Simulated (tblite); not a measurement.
# C5H11BS: the cost of one run

Programs: PySCF 2.14.0 with density-fitted response routines of our own, and tblite 0.8.0. All values are computed, except where a source is named. Atoms count from 0 throughout.

## (1) The molecule as given

18 atoms, charge 0, multiplicity 1; geometry from: force field or distance geometry start.

Bonds of the start (Å): B3–C4 1.59, B3–H10 1.19, C0–C1 1.32, C0–H7 1.09, C0–H8 1.08, C1–H9 1.10, C1–S2 1.78, C4–C5 1.54, C4–H11 1.11, C4–H12 1.12, C5–C6 1.52, C5–H13 1.11, C5–H14 1.11, C6–H15 1.13, C6–H16 1.10, C6–H17 1.10, S2–B3 1.88.

## (2) GFN2-xTB relaxation, start minimum

What the job is given:

```
{"job": {"xc": "GFN2-xTB", "basis": "xTB", "kind": "relax"}, "charge": 0, "multiplicity": 1}
C      2.895300     0.844200    -0.243200
C      2.877400    -0.436400     0.091800
S      1.672000    -1.569700    -0.576100
B      0.483400    -1.315500     0.864600
C     -0.594900    -0.149400     0.864600
C     -1.603600    -0.327600    -0.287900
C     -2.637000     0.793400    -0.284500
H      2.152200     1.243400    -0.928200
H      3.638300     1.514600     0.171100
H      3.628200    -0.822200     0.792100
H      0.570100    -2.028200     1.816400
H     -0.064500     0.817400     0.747900
H     -1.133400    -0.148100     1.841200
H     -2.117800    -1.303600    -0.182000
H     -1.071600    -0.305800    -1.260900
H     -3.207500     0.787400     0.686800
H     -3.350200     0.641100    -1.114500
H     -2.145100     1.771400    -0.410300
```

Run with:

```bash
OMP_NUM_THREADS=1 python ens_run.py task.json out
```

One launch serves the whole session.

Q: Estimate the wall time of this first job on 1 thread of Arm Neoverse V1, shared host.

About 2.3 s.
